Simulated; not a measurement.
**Si3Ge: band edges up the ladder**

Aim: the gap, band edges and levels at named points of Si3Ge.

Method: DFT PBEsol, scalar-relativistic, plane waves, PAW.

That is the level of the relaxation; later steps name their own.

**1. Starting point**

The structure is monoclinic, space group Cm (No. 8). Conventional cell: a = 13.435 Å, b = 7.757 Å, c = 7.757 Å, α = 90.00°, β = 125.26°, γ = 90.00°. Ge (site symmetry 1) has 1 Ge at 2.37 Å and 3 Si at 2.37 Å as nearest neighbours. Ge (site symmetry m) has 4 Si at 2.37 Å as nearest neighbours. Around Si (site symmetry m) lie 1 Ge at 2.37 Å and 3 Si at 2.37 Å. Si (site symmetry m) has 4 Si at 2.37 Å as nearest neighbours. Si (site symmetry 1) is surrounded by 4 Si at 2.37 Å. Around Si (site symmetry m) lie 3 Ge at 2.37 Å and 1 Si at 2.37 Å. Ge (site symmetry m) is surrounded by 2 Ge at 2.37 Å and 2 Si at 2.37 Å. Only part of the 12 independent sites is listed.

Coordinates:

```cif
data_structure
_symmetry_space_group_name_H-M 'P 1'
_symmetry_Int_Tables_number 1
_cell_length_a 7.7567
_cell_length_b 7.7567
_cell_length_c 7.7567
_cell_angle_alpha 60.000
_cell_angle_beta 60.000
_cell_angle_gamma 60.000
_cell_volume 330.00
loop_
_atom_site_label
_atom_site_type_symbol
_atom_site_fract_x
_atom_site_fract_y
_atom_site_fract_z
_atom_site_occupancy
Ge1 Ge 0.37500 0.37500 0.37500 1
Ge2 Ge 0.37500 0.37500 0.87500 1
Ge3 Ge 0.37500 0.87500 0.37500 1
Si1 Si 0.37500 0.87500 0.87500 1
Si2 Si 0.87500 0.37500 0.37500 1
Si3 Si 0.87500 0.37500 0.87500 1
Si4 Si 0.87500 0.87500 0.37500 1
Si5 Si 0.87500 0.87500 0.87500 1
Si6 Si 0.25000 0.25000 0.25000 1
Ge4 Ge 0.25000 0.25000 0.75000 1
Si7 Si 0.25000 0.75000 0.25000 1
Si8 Si 0.25000 0.75000 0.75000 1
Si9 Si 0.75000 0.25000 0.25000 1
Si10 Si 0.75000 0.25000 0.75000 1
Si11 Si 0.75000 0.75000 0.25000 1
Si12 Si 0.75000 0.75000 0.75000 1
```

(A quick probe on a coarse mesh, which set the mesh and smearing, is not shown.)

**3. The relaxation**

Input file input.yaml:

```yaml
crystal:
  lattice:
    - [0.0, 5.484795, 5.484795]
    - [5.484795, 0.0, 5.484795]
    - [5.484795, 5.484795, 0.0]
  atoms:
    - { symbol: Ge, position: [0.375, 0.375, 0.375] }
    - { symbol: Ge, position: [0.375, 0.375, 0.875] }
    - { symbol: Ge, position: [0.375, 0.875, 0.375] }
    - { symbol: Si, position: [0.375, 0.875, 0.875] }
    - { symbol: Si, position: [0.875, 0.375, 0.375] }
    - { symbol: Si, position: [0.875, 0.375, 0.875] }
    - { symbol: Si, position: [0.875, 0.875, 0.375] }
    - { symbol: Si, position: [0.875, 0.875, 0.875] }
    - { symbol: Si, position: [0.25, 0.25, 0.25] }
    - { symbol: Ge, position: [0.25, 0.25, 0.75] }
    - { symbol: Si, position: [0.25, 0.75, 0.25] }
    - { symbol: Si, position: [0.25, 0.75, 0.75] }
    - { symbol: Si, position: [0.75, 0.25, 0.25] }
    - { symbol: Si, position: [0.75, 0.25, 0.75] }
    - { symbol: Si, position: [0.75, 0.75, 0.25] }
    - { symbol: Si, position: [0.75, 0.75, 0.75] }
basis:
  ecutwfc: 420
kpoints:
  mp_grid: { grid: [6, 6, 6] }
hamiltonian:
  xc: pbesol
scf:
  occupations: { method: gaussian, width: 0.02 }
output:
  forces: true
  stress: true
  eigenvalues: true
  write_density: true
  write_potential: true
  elf: true
  volumetric_format: npy
relax:
  adjacent_minimum: "off"
  f_tol: 0.005
  max_steps: 80
  cell: { stress_tol: 0.05 }
```

On the command line:

```bash
$ dft run input.yaml --threads 4 --pin off --max-ram 10240MiB --backend cpu --events-out ev --progress --plain --runs-dir out
```

Further runs follow: band edges over the whole zone; the run at PBEsol.

What does the calculation give? Wanted: relaxed cell; volume; formation energy; gap, PBEsol.

As calculated:

```
                                                               quantity                                                                        value
                                            relaxed cell (conventional)  a = 13.438 Å, b = 7.758 Å, c = 7.760 Å, α = 90.00°, β = 125.26°, γ = 90.00°
                                                   space group (0.01 Å)                                                                   Cm (No. 8)
                                                                 volume                                                                20.64 Å³/atom
formation energy (elements from runs with the same settings, not shown)                                                                +0.01 eV/atom
                                                            gap, PBEsol                                                              0.40 eV, direct
```

**Reading.** Relaxation left the volume within 0.5 % of the start. At PBEsol the gap is 0.40 eV, from Γ to (0.00, 0.14, 0.14).

These are semilocal Kohn-Sham gaps, which aren't the measured quantity. Such gaps usually fall short of the measured ones.

Timing: 4 timed runs behind this (inputs of 16 atoms) needed 17 s to 4.4 min of wall time each, on 4 threads of Intel Xeon at 2.7 GHz. Among them: PBEsol single point, 17 s; PBEsol cell relaxation, 4.4 min. This isn't a like-for-like benchmark. The hosts were shared, so the times are rough. The program was a development build.
